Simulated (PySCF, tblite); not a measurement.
# C4H7BBrF: geometry, infrared bands and NMR shifts

Aim: predict the infrared bands and NMR shifts of C4H7BBrF (`FB(Br)C1CCC1`).

Programs: tblite 0.8.0 and PySCF 2.14.0, with density-fitted response routines of our own. Each step states its level of theory. These are calculated values for one molecule in the gas phase, unless marked as measured. Atoms are numbered from 0 throughout.

### 1 The molecule as given

14 atoms, charge 0, multiplicity 1; geometry from: force field or distance geometry start.

Bonds of the start (Å): F0–B1 1.47, B1–Br2 2.01, B1–C3 1.59, C3–C4 1.49, C4–C5 1.51, C5–C6 1.51, C6–C3 1.52, C3–H7 1.10, C4–H8 1.10, C4–H9 1.12, C5–H10 1.10, C5–H11 1.10, C6–H12 1.11, C6–H13 1.11.

### 2 Relaxing the molecule with GFN2-xTB

What the job is given:

```
{"job": {"kind": "relax", "xc": "GFN2-xTB", "basis": "xTB"}, "charge": 0, "multiplicity": 1}
F      2.512500     1.611200     0.570400
B      1.531300     0.991200    -0.323800
Br     2.263700    -0.420400    -1.557500
C      0.087600     0.788000     0.302200
C     -0.999000     0.430200    -0.654900
C     -0.840000    -1.009800    -0.216600
C      0.030300    -0.594300     0.941700
H     -0.202400     1.532200     1.064500
H     -0.778300     0.572700    -1.727700
H     -2.016500     0.843800    -0.430900
H     -0.359000    -1.601200    -1.005300
H     -1.801300    -1.423200     0.135700
H      1.025000    -1.097300     0.936100
H     -0.454800    -0.623700     1.944000
```

Launch:

```bash
$ OMP_NUM_THREADS=1 python probes_run.py task.json out
```

The driver reads the jobs from task.json and runs them one after another.

What it wrote:

```text
step      E/eV     max force
  0    -604.47181    3.449
  1    -604.95508    2.043
  2    -605.12716    2.551
  3    -605.23270    0.965
  4    -605.32402    0.502
  5    -605.33916    0.498
  6    -605.36127    0.306
  7    -605.37041    0.282
  8    -605.38125    0.349
  9    -605.38923    0.297
 10    -605.39700    0.197
 11    -605.40364    0.195
 12    -605.41061    0.234
 13    -605.41838    0.246
 14    -605.42636    0.206
 15    -605.43329    0.195
 16    -605.43890    0.180
 17    -605.44298    0.173
 18    -605.44594    0.147
 19    -605.44827    0.137
 20    -605.45026    0.114
 21    -605.45182    0.105
 22    -605.45278    0.078
 23    -605.45338    0.077
 24    -605.45387    0.071
 25    -605.45429    0.056
 26    -605.45461    0.043
 27    -605.45482    0.037
 28    -605.45499    0.037
 29    -605.45519    0.045
 30    -605.45543    0.051
 31    -605.45567    0.041
 32    -605.45584    0.029
 33    -605.45596    0.027
 34    -605.45608    0.035
 35    -605.45621    0.037
 36    -605.45632    0.027
 37    -605.45639    0.020
 38    -605.45643    0.015
 39    -605.45646    0.017
 40    -605.45649    0.014
 41    -605.45650    0.007
```

Step by step: (not every step is listed)

```
step  energy from step 0 (eV)  largest force (eV/Å)
   0                   0.0000                3.4491
   1                  -0.4833                2.0434
   2                  -0.6553                2.5506
   3                  -0.7609                0.9649
   4                  -0.8522                0.5021
   5                  -0.8673                0.4984
   6                  -0.8895                0.3055
   7                  -0.8986                0.2817
   8                  -0.9094                0.3493
  10                  -0.9252                0.1969
  12                  -0.9388                0.2343
  14                  -0.9546                0.2058
  16                  -0.9671                0.1801
  18                  -0.9741                0.1470
  20                  -0.9784                0.1136
  22                  -0.9810                0.0781
  24                  -0.9821                0.0712
  26                  -0.9828                0.0432
  28                  -0.9832                0.0366
  30                  -0.9836                0.0509
  32                  -0.9840                0.0291
  34                  -0.9843                0.0352
  36                  -0.9845                0.0269
  37                  -0.9846                0.0196
  38                  -0.9846                0.0152
  39                  -0.9846                0.0171
  40                  -0.9847                0.0137
  41                  -0.9847                0.0073
```

Distances of close pairs at the start and the end, largest changes first:

```
  bond  before (Å)  after (Å)  change (Å)
 F0–B1       1.465      1.318      -0.148
B1–Br2       2.013      1.878      -0.134
 C3–C4       1.492      1.551      +0.059
 C3–C6       1.524      1.562      +0.038
 C4–H9       1.121      1.088      -0.033
C6–H13       1.114      1.087      -0.027
 C5–C6       1.507      1.533      +0.026
C6–H12       1.115      1.089      -0.025
```

The end geometry stands in the next job.

### 3 Harmonic vibrations with GFN2-xTB

What the job is given:

```
{"job": {"kind": "ir", "xc": "GFN2-xTB", "basis": "xTB"}, "charge": 0, "multiplicity": 1}
F      2.496339     1.743535     0.343917
B      1.628850     0.934854    -0.230070
Br     2.262433    -0.014036    -1.722027
C      0.178566     0.743738     0.349629
C     -0.942234     0.396149    -0.663835
C     -0.921040    -1.065334    -0.196781
C     -0.033717    -0.665592     0.988286
H     -0.083093     1.556911     1.031027
H     -0.700546     0.557535    -1.713469
H     -1.875602     0.905886    -0.436183
H     -0.415449    -1.723437    -0.900261
H     -1.885552    -1.496444     0.060435
H      0.863003    -1.266170     1.136240
H     -0.572634    -0.608067     1.930927
```

What it wrote:

```text
mode    cm-1     km/mol
  1      18.9      0.06
  2      75.7      0.48
  3     140.2      1.53
  4     155.3      2.52
  5     288.4     15.33
  6     393.0      1.93
  7     485.7     20.41
  8     522.6     67.34
  9     723.6      9.80
 10     816.8      1.62
 11     828.2     16.30
 12     907.8    116.63
 13     986.7      6.98
 14    1009.3      7.29
 15    1041.4      6.84
 16    1049.8      5.41
 17    1088.3      2.98
 18    1104.6     75.33
 19    1177.3      2.31
 20    1188.9      2.11
 21    1212.5    201.29
 22    1214.4     22.13
 23    1247.2      0.17
 24    1262.3      0.06
 25    1267.1      0.88
 26    1307.4    191.34
 27    1474.7      1.66
 28    1479.5      4.27
 29    1495.3      4.73
 30    2959.5     23.22
 31    2991.7     31.93
 32    2998.1     25.92
 33    3013.2     12.01
 34    3020.1     39.04
 35    3025.9     28.83
 36    3028.7     95.59
```

The strongest bands and the atoms that carry them (share of the mass-weighted mode):

```
cm⁻¹  km/mol                                  atoms
 523    67.3                       B1 62 %, C3 13 %
 908   116.6                       B1 47 %, H9 10 %
1105    75.3              H7 30 %, B1 19 %, C3 17 %
1212   201.3              B1 38 %, H7 21 %, F0 18 %
1307   191.3              C3 28 %, B1 27 %, H7 26 %
2992    31.9                               H12 77 %
3020    39.0                      H9 44 %, H13 42 %
3029    95.6  H13 26 %, H10 26 %, H9 24 %, H11 15 %
```

### 4 Shielding tensors: PBE0/pcSseg-1

Settings changed since step 3:

```diff
@@ -1,2 +1,2 @@
-{"job": {"kind": "ir", "xc": "GFN2-xTB", "basis": "xTB"}, "charge": 0, "multiplicity": 1}
+{"job": {"kind": "nmr", "xc": "PBE0", "basis": "pcSseg-1"}, "charge": 0, "multiplicity": 1}
 F      2.496339     1.743535     0.343917
```

Method: GIAO PBE0/pcSseg-1 NMR shielding, non-relativistic, gas phase.

What it wrote:

```text
coarse grid: 55840 points
cycle   1  E = -2854.5783245530  dE = -3.281e-01  |g| = 8.496e-01  |ddm| = 3.443e+00
cycle   2  E = -2854.5409733414  dE =  3.735e-02  |g| = 8.123e-01  |ddm| = 8.083e-01
cycle   3  E = -2854.6335238863  dE = -9.255e-02  |g| = 2.171e-01  |ddm| = 5.839e-01
cycle   4  E = -2854.6403479033  dE = -6.824e-03  |g| = 4.207e-02  |ddm| = 1.299e-01
cycle   5  E = -2854.6405824336  dE = -2.345e-04  |g| = 1.275e-02  |ddm| = 3.607e-02
cycle   6  E = -2854.6406185931  dE = -3.616e-05  |g| = 1.947e-03  |ddm| = 1.151e-02
cycle   7  E = -2854.6406192650  dE = -6.719e-07  |g| = 5.492e-04  |ddm| = 2.082e-03
final grid: 118328 points
cycle   8  E = -2854.6406828191  dE = -4.573e-08  |g| = 6.062e-04  |ddm| = 2.434e-03
cycle   9  E = -2854.6406827807  dE =  3.839e-08  |g| = 7.050e-04  |ddm| = 1.194e-03
cycle  10  E = -2854.6406829134  dE = -1.327e-07  |g| = 7.283e-05  |ddm| = 6.685e-04
cycle  11  E = -2854.6406829141  dE = -7.644e-10  |g| = 6.135e-06  |ddm| = 6.353e-05
converged SCF energy = -2854.6406829141

GIAO shielding tensors (ppm)
atom      isotropic    diamagn.    paramagn.     s11        s22        s33       span
  0 F      170.111     463.909    -293.798     13.879    107.954    388.501    374.622
  1 B       47.368     190.794    -143.426      1.099     69.008     71.997     70.898
  2 Br    2381.024    3125.257    -744.232   1845.910   2558.102   2739.061    893.151
  3 C      160.321     254.006     -93.685    146.741    163.135    171.088     24.347
  4 C      162.862     247.823     -84.961    151.189    159.606    177.791     26.602
  5 C      166.495     249.137     -82.643    151.269    166.180    182.034     30.765
  6 C      163.591     248.394     -84.803    152.771    155.819    182.184     29.413
  7 H       29.428      31.598      -2.171     25.001     28.554     34.728      9.728
  8 H       29.493      30.512      -1.019     24.757     30.034     33.688      8.930
  9 H       29.306      30.284      -0.978     26.263     26.488     35.166      8.903
 10 H       29.104      30.468      -1.365     25.225     29.322     32.764      7.540
 11 H       29.680      29.802      -0.122     25.970     26.451     36.618     10.648
 12 H       29.788      30.390      -0.602     25.754     28.662     34.949      9.195
 13 H       29.204      30.412      -1.208     25.822     26.732     35.059      9.237
```

It took 46 s on 1 thread of Arm Neoverse N1, shared host; peak memory 0.84 GiB.

The references, computed at this level on geometries of the same kind, shield at (ppm): ¹H TMS 31.72, ¹³C TMS 186.9, ¹⁹F CFCl3 170.9, ¹¹B BF3·OEt2 100.1, ⁷⁹Br HBr 2622. Their shielding less the atom's gives the shift. The references are single molecules in the gas phase, so shifts against H2O, NH3, PH3, H3PO4 or CFCl3 are not on the usual liquid scales and can be off by tens of ppm. Atoms listed in one row are averaged.

```
  atoms                        environment  σ (ppm)  δ (ppm)  δ scaled to CDCl3
     C3                 sp3 CH bonded to B    160.3     26.6               24.1
 C4, C6                  sp3 CH2 in a ring    163.2     23.7               21.2
     C5                  sp3 CH2 in a ring    166.5     20.4               18.0
    H10   hydrogen on an sp3 CH2 in a ring    29.10     2.61               2.57
H9, H13   hydrogen on an sp3 CH2 in a ring    29.25     2.46               2.43
     H7  hydrogen on an sp3 CH bonded to B    29.43     2.29               2.26
H8, H12   hydrogen on an sp3 CH2 in a ring    29.64     2.08               2.06
    H11   hydrogen on an sp3 CH2 in a ring    29.68     2.04               2.03
     F0               fluorine bonded to B    170.1      0.8                  –
     B1           boron bonded to C, Br, F     47.4     52.7                  –
    Br2                bromine bonded to B     2381      241                  –
```

The scaled column applies a straight-line fit of computed shieldings to shifts measured in CDCl3, with any fitted terms for Cl, Br or S neighbours, and one for carbons that bear F (root-mean-square error 0.16 ppm for H, 1.9 ppm for C).

Charges from the same density, by scheme (e):

```
 atoms  Mulliken    IAO  Hirshfeld  ESP fit
    F0     -0.25  -0.29      -0.13    -0.20
    B1      0.65   0.40       0.23     0.19
   Br2     -0.23  -0.03      -0.04    -0.08
    C3     -0.48  -0.29      -0.11     0.30
C4, C6     -0.17  -0.25      -0.07    -0.30
    C5     -0.22  -0.26      -0.07     0.08
```

Mayer bond orders: F0–B1 1.17, B1–Br2 1.08, B1–C3 0.96, C3–C4 1.01, C4–C5 1.04, C5–C6 1.04, C6–C3 1.00.

Ring of atoms C3, C4, C5, C6: NICS(0) 2.3, NICS(1) 0.6, NICS(1)zz 1.7 ppm (means of both faces).

### 5 What came out

| quantity | value |
| --- | --- |
| strongest single infrared mode (GFN2-xTB) | 1212 cm⁻¹, 201 km/mol |
| zero-point energy (GFN2-xTB) | 67.2 kcal/mol |
| ¹³C shifts against TMS (PBE0/pcSseg-1, means over atoms taken as alike) | 26.6, 23.7, 20.4 ppm |
| ¹H shifts against TMS (PBE0/pcSseg-1, means over atoms taken as alike) | 2.61, 2.46, 2.29, 2.08, 2.04 ppm |
| ¹⁹F shifts against CFCl3 (PBE0/pcSseg-1) | 0.8 ppm |
| ¹¹B shifts against BF3·OEt2 (PBE0/pcSseg-1) | 52.7 ppm |
| ⁷⁹Br shifts against HBr (PBE0/pcSseg-1) | 241 ppm |

**Reading.** Over 41 steps the energy fell by 0.985 eV; of the close pairs, F0–B1 changed most, 1.465 to 1.318 Å. No mode is imaginary among the 36: a minimum at this level. Unscaled tight-binding wavenumbers are off by several per cent, some by more. Its intensities can rank the bands wrongly. At PBE0/pcSseg-1: Shielding is most anisotropic at Br2 (span 893 ppm, paramagnetic term -744 ppm). Spin-orbit coupling is left out, which matters for shieldings and couplings at and beside the heavy atoms.
